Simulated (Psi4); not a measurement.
# SnH2F (SMILES [F][SnH2]): UCAM-B3LYP/def2-TZVPD (core potential, sweep point 4), part 2 of 2

Psi4 1.11. The steps go on from the part before.

## Step 3: The singlet cation at the same level

Contents of job.dat:

```
memory 1600 MB

molecule system {
  1 1
  F     -1.552600    -0.190000     0.640700
  Sn     0.028300    -0.242200    -0.468300
  H      1.184100    -1.054400     0.524100
  H      0.395700     1.426200    -0.716700
  symmetry c1
}

set basis def2-TZVPD
set puream true
set scf_type pk
set dft_radial_points 50
set dft_spherical_points 194

E = energy("cam-b3lyp")
```

Launch:

```console
$ psi4 -n 1 job.dat job.out
```

job.out:

```text
Psi4 1.11 release

   => Loading Basis Set <=

    Name: DEF2-TZVPD
    Role: ORBITAL
    Keyword: BASIS

    !!!  WARNING: ECP capability is in beta. Please check occupations closely.  !!!

         ---------------------------------------------------------
                                   SCF
                              RKS Reference
                        1 Threads,   1525 MiB Core
         ---------------------------------------------------------

  ==> Geometry <==

    Molecular point group: c1
    Full point group: C1

    Geometry (in Angstrom), charge = 1, multiplicity = 1:

       Center              X                  Y                   Z               Mass
    ------------   -----------------  -----------------  -----------------  -----------------
         F           -1.378656075055     0.039038875050     0.954162994478    18.998403162730
         SN           0.202243924945    -0.013161124950    -0.154837005522   119.902201630000
         H            1.358043924945    -0.825361124950     0.837562994478     1.007825032230
         H            0.569643924945     1.655238875050    -0.403237005522     1.007825032230

  Running in c1 symmetry.

  Rotational constants: A =      2.98623  B =      0.26527  C =      0.25432 [cm^-1]
  Rotational constants: A =  89524.90084  B =   7952.45730  C =   7624.38983 [MHz]
  Nuclear repulsion =   71.224961374238049

  Charge       = 1
  Multiplicity = 1
  Electrons    = 32
  Nalpha       = 16
  Nbeta        = 16

  ==> Algorithm <==

  SCF Algorithm Type is PK.
  DIIS enabled.
  MOM disabled.
  Fractional occupation disabled.
  Guess Type is SAD.
  Energy threshold   = 1.00e-06
  Density threshold  = 1.00e-06
  Integral threshold = 1.00e-12

  ==> Primary Basis <==

  Basis Set: DEF2-TZVPD
    Blend: DEF2-TZVPD
    Number of shells: 42
    Number of basis functions: 114
    Number of Cartesian functions: 130
    Spherical Harmonics?: true
    Max angular momentum: 3

  Core potential: DEF2-TZVPD
    Number of shells: 4
    Number of ECP primitives: 18
    Number of ECP core electrons: 28
    Max angular momentum: 3

  ==> DFT Potential <==

   => LibXC <=

    Version 7.1.2

   => Composite Functional: CAM-B3LYP <=

    CAM-B3LYP Hyb-GGA Exchange-Correlation Functional

    Deriv               =              1
    GGA                 =           TRUE
    Meta                =          FALSE

    Exchange Hybrid     =           TRUE
    MP2 Hybrid          =          FALSE

   => Exchange Functionals <=

    0.3500         Becke 88 [omega = 0.3300]
    0.4600   Short-range recipe for B88 functional - erf [omega = 0.3300]

   => Exact (HF) Exchange <=

    0.4600            HF,LR [omega = 0.3300]
    0.1900               HF

   => Correlation Functionals <=

    0.1900   Vosko, Wilk & Nusair (VWN5)
    0.8100   Lee, Yang & Parr

   => LibXC Density Thresholds  <==

    XC_HYB_GGA_XC_CAM_B3LYP:  1.00E-14

   => Molecular Quadrature <=

    Radial Scheme          =       TREUTLER
    Pruning Scheme         =           NONE
    Nuclear Scheme         =       TREUTLER

    Blocking Scheme        =         OCTREE
    BS radius alpha        =              1
    Pruning alpha          =              1
    Radial Points          =             50
    Spherical Points       =            194
    Total Points           =          38180
    Total Blocks           =            349
    Max Points             =            255
    Max Functions          =            114
    Weights Tolerance      =       1.00E-15

  ==> Integral Setup <==

  Using in-core PK algorithm.
   Calculation information:
      Number of atoms:                   4
      Number of AO shells:              42
      Number of primitives:             68
      Number of atomic orbitals:       130
      Number of basis functions:       114

      Integral cutoff                 1.00e-12
      Number of threads:                 1

  Performing in-core PK
  Using 64461870 doubles for integral storage.
  We computed 394467 shell quartets total.
  Whereas there are 408156 unique shell quartets.

  Computing range-separated integrals for PK
  We computed 394467 wK shell quartets total.
  Whereas there are 408156 wK unique shell quartets.

  ==> DiskJK: Disk-Based J/K Matrices <==

    J tasked:                  Yes
    K tasked:                  Yes
    wK tasked:                 Yes
    Omega:               3.300E-01
    Memory [MiB]:             1034
    Schwarz Cutoff:          1E-12

  Cached 100.0% of DFT collocation blocks in 0.107 [GiB].

  Minimum eigenvalue in the overlap matrix is 8.9626319129E-04.
  Reciprocal condition number of the overlap matrix is 1.4731983319E-04.
    Using symmetric orthogonalization.

  ==> Pre-Iterations <==

  SCF Guess: Superposition of Atomic Densities via on-the-fly atomic UHF (no occupation information).

   -------------------------
    Irrep   Nso     Nmo
   -------------------------
     A        114     114
   -------------------------
    Total     114     114
   -------------------------

  ==> Iterations <==

                        Total Energy        Delta E     RMS |[F,P]|

   @RKS iter SAD:  -313.74457439596313   -3.13745e+02   0.00000e+00
   @RKS iter   1:  -314.86646683035588   -1.12189e+00   5.56235e-03 DIIS/ADIIS
   @RKS iter   2:  -314.61293550188003    2.53531e-01   9.59634e-03 DIIS/ADIIS
   @RKS iter   3:  -314.98641315766162   -3.73478e-01   1.73207e-03 DIIS/ADIIS
   @RKS iter   4:  -314.99784475239284   -1.14316e-02   1.83758e-04 DIIS/ADIIS
   @RKS iter   5:  -314.99796227309628   -1.17521e-04   6.82345e-05 DIIS
   @RKS iter   6:  -314.99798662847383   -2.43554e-05   1.32263e-05 DIIS
   @RKS iter   7:  -314.99798812763578   -1.49916e-06   3.84595e-06 DIIS
   @RKS iter   8:  -314.99798832683541   -1.99200e-07   1.43904e-06 DIIS
   @RKS iter   9:  -314.99798835816659   -3.13312e-08   2.98988e-07 DIIS
  Energy and wave function converged.

  ==> Post-Iterations <==

   Electrons on quadrature grid:
      Ntotal   =   31.9999443794 ; deviation = -5.562e-05

    Orbital Energies [Eh]
    ---------------------

    Doubly Occupied:

       1A    -24.948381     2A     -5.495295     3A     -3.845421
       4A     -3.834131     5A     -3.830828     6A     -1.468086
       7A     -1.418930     8A     -1.417308     9A     -1.413297
      10A     -1.406392    11A     -1.377033    12A     -0.849254
      13A     -0.699904    14A     -0.699257    15A     -0.685711
      16A     -0.640423

    Virtual:

      17A     -0.381980    18A     -0.221104    19A     -0.175719
      20A     -0.153878    21A     -0.117915    22A     -0.079544
      23A     -0.072489    24A     -0.066107    25A     -0.063054
      26A     -0.052816    27A     -0.030374    28A     -0.018820
      29A      0.002692    30A      0.053670    31A      0.055002
      32A      0.057538    33A      0.059474    34A      0.071826
      35A      0.072343    36A      0.091946    37A      0.122346
      38A      0.133560    39A      0.144136    40A      0.154262
      41A      0.186128    42A      0.212335    43A      0.222234
      44A      0.229931    45A      0.234330    46A      0.306537
      47A      0.315815    48A      0.382132    49A      0.422676
      50A      0.460450    51A      0.468570    52A      0.537274
      53A      0.560606    54A      0.593960    55A      0.597028
      56A      0.610535    57A      0.636201    58A      0.640134
      59A      0.657919    60A      0.785059    61A      0.803392
      62A      0.817680    63A      0.875969    64A      0.896900
      65A      0.916344    66A      0.985695    67A      0.993372
      68A      0.997271    69A      1.023949    70A      1.028183
      71A      1.285897    72A      1.476207    73A      1.542027
      74A      1.563738    75A      1.578029    76A      1.981913
      77A      1.996455    78A      2.060377    79A      2.079207
      80A      2.111206    81A      2.122799    82A      2.132907
      83A      2.136968    84A      2.146259    85A      2.176512
      86A      2.186036    87A      2.298503    88A      2.325342
      89A      2.485343    90A      2.592955    91A      2.627622
      92A      3.233330    93A      3.262446    94A      3.341708
      95A      3.550668    96A      3.991310    97A      6.748414
      98A      6.748875    99A      6.755408   100A      6.756394
     101A      6.796682   102A      6.805604   103A      6.876758
     104A      8.320428   105A      8.321049   106A      8.362464
     107A      8.381873   108A      8.582651   109A     36.056436
     110A     36.623125   111A     36.736365   112A     36.773310
     113A     56.800127   114A    112.490647

    Final Occupation by Irrep:
              A
    DOCC [    16 ]
    NA   [    16 ]
    NB   [    16 ]

  @RKS Final Energy:  -314.99798835816659

   => Energetics <=

    Nuclear Repulsion Energy =             71.2249613742380490
    One-Electron Energy =                -650.1890791246879644
    Two-Electron Energy =                 285.0853286641851696
    DFT Exchange-Correlation Energy =     -21.1191992719018771
    Empirical Dispersion Energy =           0.0000000000000000
    VV10 Nonlocal Energy =                  0.0000000000000000
    Total Energy =                       -314.9979883581665945

Computation Completed

Properties will be evaluated at   0.000000,   0.000000,   0.000000 [a0]

Properties computed using the SCF density matrix

 Multipole Moments:

 ------------------------------------------------------------------------------------
     Multipole            Electronic (a.u.)      Nuclear  (a.u.)        Total (a.u.)
 ------------------------------------------------------------------------------------

 L = 1.  Multiply by 2.5417464519 to convert [e a0] to [Debye]
 Dipole X            :         12.6155605          -11.3966557            1.2189048
 Dipole Y            :         -1.8515160            1.6850364           -0.1664795
 Dipole Z            :        -11.7189941           10.6115281           -1.1074661
 Magnitude           :                                                    1.6552720

 ------------------------------------------------------------------------------------

	total time  =          6 seconds =       0.10 minutes

    Psi4 run time: 0:00:05.63
```

Run time: 6.6 s. Hardware: 1 thread of AMD EPYC 9R45 (Zen 5), shared host; peak memory 0.8 GiB.

## Step 4: Outcome

This closing draws on all 2 parts.

Level: UCAM-B3LYP/def2-TZVPD (core potential, sweep point 4).

| quantity | value |
| --- | --- |
| doublet SnH2F: total energy | -315.33591 Eh |
| doublet SnH2F: dipole moment | 2.81 D |
| doublet SnH2F: HOMO energy (highest over α and β) | -7.99 eV |
| doublet SnH2F: LUMO energy (lowest over α and β) | -2.80 eV |
| doublet SnH2F: ⟨S²⟩ | 0.753 |
| singlet cation: total energy | -314.99799 Eh |
| singlet cation: HOMO energy | -17.43 eV |
| singlet cation: LUMO energy | -10.39 eV |
| singlet cation: HOMO–LUMO gap | 7.03 eV |
| vertical ionisation energy (to the singlet cation) | 9.195 eV |

What this shows: Removing an electron at fixed nuclei costs 9.20 eV (212 kcal/mol). 
